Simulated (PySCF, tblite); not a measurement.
# C4H5BBrF: geometry, infrared bands and NMR shifts

Aim: predict the infrared bands and NMR shifts of C4H5BBrF (`CCC#CB(F)Br`).

The runs use tblite 0.8.0 and PySCF 2.14.0, with density-fitted response routines of our own; the level of theory stands in each step. All values are computed, except where a source is named. Atoms count from 0, in the outputs and in this text.

## (1) The starting structure

12 atoms, charge 0, multiplicity 1; geometry from: force field or distance geometry start.

Bonds of the start (Å): C0–C1 1.52, C1–C2 1.48, C2–C3 1.19, C3–B4 1.54, B4–F5 1.45, B4–Br6 1.99, C0–H7 1.11, C0–H8 1.11, C0–H9 1.11, C1–H10 1.10, C1–H11 1.11.

## (2) Geometry optimisation with GFN2-xTB

What the job is given:

```
{"job": {"kind": "relax", "xc": "GFN2-xTB", "basis": "xTB"}, "charge": 0, "multiplicity": 1}
C     -1.847700     0.451600     0.641500
C     -1.166800     0.216500    -0.701500
C      0.266000    -0.100400    -0.480900
C      1.421900    -0.343000    -0.321400
B      2.903900    -0.674600    -0.084500
F      3.779100    -0.839800    -1.228200
Br     3.645200    -0.734800     1.760500
H     -2.921600     0.691100     0.470200
H     -1.785100    -0.454300     1.284400
H     -1.393800     1.312400     1.175300
H     -1.250100     1.117100    -1.328400
H     -1.649900    -0.642600    -1.213100
```

Run with:

```bash
$ OMP_NUM_THREADS=1 python probes_run.py task.json out
```

This one command runs all jobs of the session in turn.

Output:

```text
step      E/eV     max force
  0    -576.12045    3.402
  1    -576.20332    6.423
  2    -576.49498    1.567
  3    -576.55200    0.928
  4    -576.59093    1.081
  5    -576.60481    0.325
  6    -576.60730    0.173
  7    -576.61032    0.190
  8    -576.61123    0.124
  9    -576.61150    0.027
 10    -576.61157    0.026
 11    -576.61167    0.043
 12    -576.61175    0.038
 13    -576.61179    0.016
 14    -576.61182    0.013
 15    -576.61185    0.025
 16    -576.61188    0.028
 17    -576.61191    0.016
 18    -576.61193    0.012
 19    -576.61194    0.016
 20    -576.61196    0.026
 21    -576.61199    0.028
 22    -576.61203    0.020
 23    -576.61207    0.018
 24    -576.61212    0.030
 25    -576.61217    0.036
 26    -576.61222    0.026
 27    -576.61225    0.013
 28    -576.61227    0.012
 29    -576.61228    0.017
 30    -576.61230    0.017
 31    -576.61232    0.010
 32    -576.61233    0.010
 33    -576.61234    0.010
```

Hardware: 1 thread of Arm Neoverse V2, shared host.

Step by step: (not every step is listed)

```tsv
step	energy from step 0 (eV)	largest force (eV/Å)
0	0.0000	3.4015
1	-0.0829	6.4225
2	-0.3745	1.5671
3	-0.4316	0.9284
4	-0.4705	1.0807
5	-0.4844	0.3254
6	-0.4869	0.1726
7	-0.4899	0.1902
8	-0.4908	0.1241
10	-0.4911	0.0260
12	-0.4913	0.0377
14	-0.4914	0.0132
16	-0.4914	0.0282
18	-0.4915	0.0120
20	-0.4915	0.0263
22	-0.4916	0.0203
24	-0.4917	0.0300
26	-0.4918	0.0262
28	-0.4918	0.0117
29	-0.4918	0.0165
30	-0.4918	0.0166
31	-0.4919	0.0098
32	-0.4919	0.0102
33	-0.4919	0.0103
```

Distances of close pairs at the start and the end, largest changes first:

```tsv
bond	before (Å)	after (Å)	change (Å)
B4–F5	1.450	1.319	-0.130
B4–Br6	1.989	1.887	-0.102
C1–C2	1.484	1.441	-0.043
C3–B4	1.537	1.499	-0.038
C0–H7	1.114	1.087	-0.026
C0–H8	1.113	1.087	-0.025
C0–H9	1.110	1.088	-0.022
C2–C3	1.192	1.209	+0.017
```

The next job starts from the end point, and lists it.

## (3) Vibrational analysis with GFN2-xTB

What the job is given:

```
{"job": {"kind": "ir", "xc": "GFN2-xTB", "basis": "xTB"}, "charge": 0, "multiplicity": 1}
C     -1.841133     0.449664     0.652366
C     -1.142249     0.207786    -0.686763
C      0.258167    -0.084241    -0.512384
C      1.431428    -0.327973    -0.350340
B      2.876906    -0.637145    -0.101180
F      3.725281    -0.855265    -1.087471
Br     3.580865    -0.739821     1.647114
H     -2.891492     0.675674     0.486060
H     -1.770652    -0.431912     1.285222
H     -1.383894     1.285694     1.176443
H     -1.234598     1.090837    -1.326336
H     -1.607429    -0.633984    -1.208759
```

Output:

```text
mode    cm-1     km/mol
  1      21.2      0.17
  2      50.2      0.70
  3     109.5      0.19
  4     160.0      0.72
  5     199.5      0.48
  6     264.7      9.46
  7     344.0      4.95
  8     347.9      6.75
  9     458.7      3.44
 10     478.9    109.03
 11     514.1      2.69
 12     797.6     11.21
 13     821.7    179.57
 14     999.8     46.40
 15    1058.8      0.00
 16    1078.3      7.52
 17    1124.3    129.07
 18    1215.7      0.25
 19    1283.3    206.19
 20    1330.4    144.71
 21    1410.6      2.24
 22    1430.7      6.84
 23    1492.6      4.96
 24    1498.3      3.88
 25    2306.1    410.40
 26    2943.3     13.74
 27    2958.3     18.04
 28    3043.9     32.39
 29    3044.0     36.16
 30    3048.4     16.36
```

Hardware: 1 thread of Arm Neoverse V2, shared host.

Which atoms move in the most intense modes:

```tsv
cm⁻¹	km/mol	atoms
479	109.0	B4 71 %, C3 23 %
822	179.6	B4 52 %, C1 20 %
1000	46.4	H7 27 %, C0 21 %, B4 16 %
1124	129.1	B4 26 %, F5 15 %, C3 13 %, C1 12 %
1283	206.2	B4 35 %, H10 19 %, H11 18 %
1330	144.7	C1 30 %, B4 25 %
2306	410.4	C2 52 %, C3 47 %
3044	36.2	H7 54 %, H8 34 %
```

## (4) Nuclear shieldings: PBE0/pcSseg-1

Settings changed since step 3:

```diff
@@ -1,2 +1,2 @@
-{"job": {"kind": "ir", "xc": "GFN2-xTB", "basis": "xTB"}, "charge": 0, "multiplicity": 1}
+{"job": {"kind": "nmr", "xc": "PBE0", "basis": "pcSseg-1"}, "charge": 0, "multiplicity": 1}
 C     -1.841133     0.449664     0.652366
```

With the program's defaults for keys left out, this is: GIAO PBE0/pcSseg-1 NMR shielding, non-relativistic, gas phase.

Output:

```text
coarse grid: 50896 points
cycle   1  E = -2853.3446923554  dE = -3.399e-01  |g| = 8.667e-01  |ddm| = 3.767e+00
cycle   2  E = -2853.3130071772  dE =  3.169e-02  |g| = 8.169e-01  |ddm| = 8.787e-01
cycle   3  E = -2853.4045310756  dE = -9.152e-02  |g| = 2.409e-01  |ddm| = 5.625e-01
cycle   4  E = -2853.4124671936  dE = -7.936e-03  |g| = 7.460e-02  |ddm| = 1.713e-01
cycle   5  E = -2853.4135426154  dE = -1.075e-03  |g| = 3.665e-02  |ddm| = 8.069e-02
cycle   6  E = -2853.4138570725  dE = -3.145e-04  |g| = 5.675e-03  |ddm| = 2.665e-02
cycle   7  E = -2853.4138643617  dE = -7.289e-06  |g| = 8.276e-04  |ddm| = 5.461e-03
final grid: 107584 points
cycle   8  E = -2853.4138939080  dE = -1.083e-08  |g| = 8.493e-04  |ddm| = 2.151e-03
cycle   9  E = -2853.4138938537  dE =  5.429e-08  |g| = 9.672e-04  |ddm| = 1.477e-03
cycle  10  E = -2853.4138940589  dE = -2.052e-07  |g| = 1.531e-04  |ddm| = 8.328e-04
cycle  11  E = -2853.4138940638  dE = -4.852e-09  |g| = 3.484e-05  |ddm| = 1.155e-04
cycle  12  E = -2853.4138940640  dE = -2.410e-10  |g| = 9.937e-06  |ddm| = 2.742e-05
converged SCF energy = -2853.4138940640

GIAO shielding tensors (ppm)
atom      isotropic    diamagn.    paramagn.     s11        s22        s33       span
  0 C      171.141     247.670     -76.530    159.412    167.209    186.801     27.389
  1 C      170.258     249.371     -79.114    160.968    168.467    181.338     20.370
  2 C       60.810     271.201    -210.390    -30.076    -13.925    226.431    256.507
  3 C       99.532     258.759    -159.226     13.602     17.756    267.239    253.636
  4 B       66.196     194.723    -128.527     35.040     78.507     85.041     50.001
  5 F      181.620     463.566    -281.947      1.384    141.938    401.536    400.152
  6 Br    2251.191    3124.335    -873.144   1628.760   2418.161   2706.651   1077.891
  7 H       30.582      28.397       2.185     26.036     27.631     38.080     12.044
  8 H       30.310      30.201       0.108     26.602     28.775     35.552      8.951
  9 H       30.322      30.207       0.116     26.608     28.810     35.549      8.941
 10 H       29.205      28.980       0.225     23.965     28.129     35.522     11.557
 11 H       29.201      28.986       0.216     24.012     28.111     35.481     11.469
```

Run time: 18 s. Hardware: 1 thread of Arm Neoverse V2, shared host; peak memory 0.82 GiB.

Shifts follow as δ = σ(reference) − σ, with reference shieldings (ppm) from runs at the same level and on the same kind of geometry: 1H TMS 31.72, 13C TMS 186.9, 19F CFCl3 170.9, 11B BF3·OEt2 100.1, 79Br HBr 2622. The references are single molecules in the gas phase, so shifts against H2O, NH3, PH3, H3PO4 or CFCl3 are not on the usual liquid scales and can be off by tens of ppm. Atoms listed in one row are averaged.

```tsv
atoms	environment	σ (ppm)	δ (ppm)	δ scaled to CDCl3
C2	alkyne carbon	60.8	126.1	121.2
C3	alkyne carbon	99.5	87.4	83.4
C1	propargylic sp3 CH2	170.3	16.7	14.4
C0	methyl carbon	171.1	15.8	13.5
H10, H11	hydrogen on a propargylic sp3 CH2	29.20	2.51	2.48
H7, H8, H9	hydrogen on a methyl carbon	30.40	1.31	1.34
B4	boron bonded to C, Br, F	66.2	33.9	–
F5	fluorine bonded to B	181.6	-10.7	–
Br6	bromine bonded to B	2251	371	–
```

The scaled column applies a straight-line fit of computed shieldings to shifts measured in CDCl3, with any fitted terms for Cl, Br or S neighbours, and one for carbons that bear F (root-mean-square error 0.16 ppm for H, 1.9 ppm for C).

The run also stored atomic charges by several schemes (e):

```tsv
atoms	Mulliken	IAO	Hirshfeld	ESP fit
C0	-0.28	-0.41	-0.11	-0.31
C1	-0.23	-0.27	-0.04	0.15
C2	-0.03	0.05	0.01	-0.05
C3	-0.28	-0.23	-0.16	-0.29
B4	0.58	0.37	0.21	0.45
F5	-0.26	-0.29	-0.13	-0.21
Br6	-0.22	-0.02	-0.06	-0.13
```

Mayer bond orders: C0–C1 1.06, C1–C2 1.09, C2–C3 2.55, C3–B4 1.10, B4–F5 1.17, B4–Br6 1.05.

## (5) Summary of results

```
                                                              quantity                        value
                             strongest single infrared mode (GFN2-xTB)        2306 cm⁻¹, 410 km/mol
                                          zero-point energy (GFN2-xTB)                51.2 kcal/mol
                                13C shifts against TMS (PBE0/pcSseg-1)  126.1, 87.4, 16.7, 15.8 ppm
1H shifts against TMS (PBE0/pcSseg-1, means over atoms taken as alike)               2.51, 1.31 ppm
                           11B shifts against BF3·OEt2 (PBE0/pcSseg-1)                     33.9 ppm
                              19F shifts against CFCl3 (PBE0/pcSseg-1)                    -10.7 ppm
                               79Br shifts against HBr (PBE0/pcSseg-1)                      371 ppm
```

What this shows: The optimisation took 33 steps and gained 0.492 eV; among the close pairs (by a distance rule), B4–F5 changed most, from 1.450 to 1.319 Å. No mode is imaginary among the 30: a minimum at this level. The strongest single mode, at 2306 cm⁻¹, moves mainly C2 and C3. Unscaled tight-binding wavenumbers are off by several per cent, some by more. Its intensities can rank the bands wrongly. At PBE0/pcSseg-1: The widest tensor belongs to Br6: span 1078 ppm, with a paramagnetic part of -873 ppm. Spin-orbit coupling is left out, which matters for shieldings and couplings at and beside the heavy atoms.
